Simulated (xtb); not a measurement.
**GFN1-xTB run of C4H13CrN (Cr(NH)Me4)**

We compute ionisation and attachment energies of C4H13CrN (Cr(NH)Me4). 

The results are computed with xtb 6.7.1.

5 further runs of the same task are left out: 5 set aside as unsound or not needed.

### Step 1. The system as given

C4H13CrN: 19 atoms, total charge 0, spin state singlet. As SMILES, `[CH3][Cr]([CH3])([CH3])([CH3])=[NH]`. Geometry: optimised at GFN1-xTB.

Some bond lengths: Cr1–N2 1.602 Å, Cr1–C4 1.927 Å, Cr1–C8 2.067 Å, Cr1–C12 2.126 Å, Cr1–C16 2.168 Å, N2–H3 1.011 Å, C4–H5 1.084 Å, Cr1–H6 1.765 Å, C4–H6 1.116 Å, C4–H7 1.086 Å, C8–H9 1.094 Å, C8–H10 1.087 Å, C8–H11 1.096 Å, C12–H13 1.093 Å, C12–H14 1.089 Å, C12–H15 1.089 Å. Some angles: N2–Cr1–C4 111.4°, N2–Cr1–C8 110.8°, N2–Cr1–C12 95.5°, N2–Cr1–C16 102.9°, C4–Cr1–C8 109.5°, C4–Cr1–C12 144.5°, C4–Cr1–C16 73.3°, C8–Cr1–C12 80.2°, C8–Cr1–C16 141.4°, C12–Cr1–C16 78.5°.

### Step 2. Charged excitations at GFN1-xTB

Contents of coord:

```
$coord
      0.419670377757      0.309952878961      0.647250094946  cr
      0.061718455230      0.036868556691      3.641313269541  n
     -0.166541563363     -0.202994380307      5.523782845849  h
      3.767414693838     -0.683192685836     -0.385220670505  c
      5.190076109501     -1.568189224521      0.793477102469  h
      3.535413017517      1.358202857552      0.086568353769  h
      4.207324038389     -0.955899062881     -2.371568491883  h
     -0.266186821915      3.980349033561     -0.501023087422  c
      1.135971065296      5.212507158600      0.386278917135  h
     -2.096329881831      4.884998723941     -0.275427582664  h
      0.145962445866      3.896898727897     -2.529908643865  h
     -3.489927309698      0.033108001703     -0.232493005113  c
     -3.671114250527      0.204827414648     -2.282600185935  h
     -4.603335045066      1.534495407719      0.629977998166  h
     -4.352133751319     -1.748884836557      0.328982421036  h
      0.148702548747     -3.561510135298     -0.665769410967  c
      1.799642880265     -4.781630704924     -0.553028350372  h
     -0.420690829864     -3.460655452027     -2.644463841540  h
     -1.345692870607     -4.489290073445      0.403853370094  h
$end
```

On the command line:

```bash
$ xtb coord --acc 1 --gfn 1 --vipea > xtb.out 2> xtb.err
```

The log of the run:

```text
* xtb version 6.7.1
[...]
          :  # basis functions                  56          :
[...]
          :  # electrons                        40          :
[...]
          :  Hamiltonian                  GFN1-xTB          :
[...]
          :  net charge                          0          :
          :  unpaired electrons                  0          :
[...]
   *** convergence criteria satisfied after 15 iterations ***
[...]
         ::                     SUMMARY                     ::
         :::::::::::::::::::::::::::::::::::::::::::::::::::::
         :: total energy             -20.353667181255 Eh    ::
         :: gradient norm              0.000024994444 Eh/a0 ::
         :: HOMO-LUMO gap              1.722148807825 eV    ::
         ::.................................................::
         :: SCC energy               -20.622030125951 Eh    ::
         :: -> electrostatic           0.043531660920 Eh    ::
         :: repulsion energy           0.276802674349 Eh    ::
         :: dispersion energy         -0.008439729653 Eh    ::
         :: halogen bond corr.         0.000000000000 Eh    ::
         :: add. restraining           0.000000000000 Eh    ::
         :: total charge               0.000000000000 e     ::
         :::::::::::::::::::::::::::::::::::::::::::::::::::::
[...]
        21        1.0000           -0.1304360              -3.5493 (HOMO)
        22                         -0.0975102              -2.6534 (LUMO)
[...]
     #   Z sym  total        # sym  WBO       # sym  WBO       # sym  WBO
 ---------------------------------------------------------------------------
     1  24 cr   6.107 --     2 n    2.124    12 c    0.878     4 c    0.873
                             8 c    0.854    16 c    0.827     6 h    0.141
     2   7 n    3.220 --     1 cr   2.124     3 h    0.888
     3   1 h    0.969 --     2 n    0.888
     4   6 c    3.839 --     5 h    0.965     7 h    0.957     1 cr   0.873
                             6 h    0.860
     5   1 h    1.004 --     4 c    0.965
     6   1 h    1.024 --     4 c    0.860     1 cr   0.141
     7   1 h    1.004 --     4 c    0.957
     8   6 c    3.854 --    10 h    0.969     9 h    0.958    11 h    0.945
                             1 cr   0.854
     9   1 h    1.009 --     8 c    0.958
    10   1 h    1.005 --     8 c    0.969
[...]
          | TOTAL ENERGY              -20.589901174290 Eh   |
          | GRADIENT NORM               0.075180921678 Eh/α |
          | HOMO-LUMO GAP               0.895957420863 eV   |
           -------------------------------------------------
[...]
```

Standard error:

```text
normal termination of xtb
```

Run time: 0.22 s. Hardware: 1 thread of Intel Xeon at 2.50GHz (Skylake/Cascade Lake), shared host.

### Step 3. What came out

At GFN1-xTB:

| quantity | value |
| --- | --- |
| total energy | -20.35367 Eh |
| dispersion energy | -22.16 kJ/mol |
| vertical ionisation energy (program's own) | 8.96 eV |
| vertical electron affinity (program's own) | 1.58 eV |
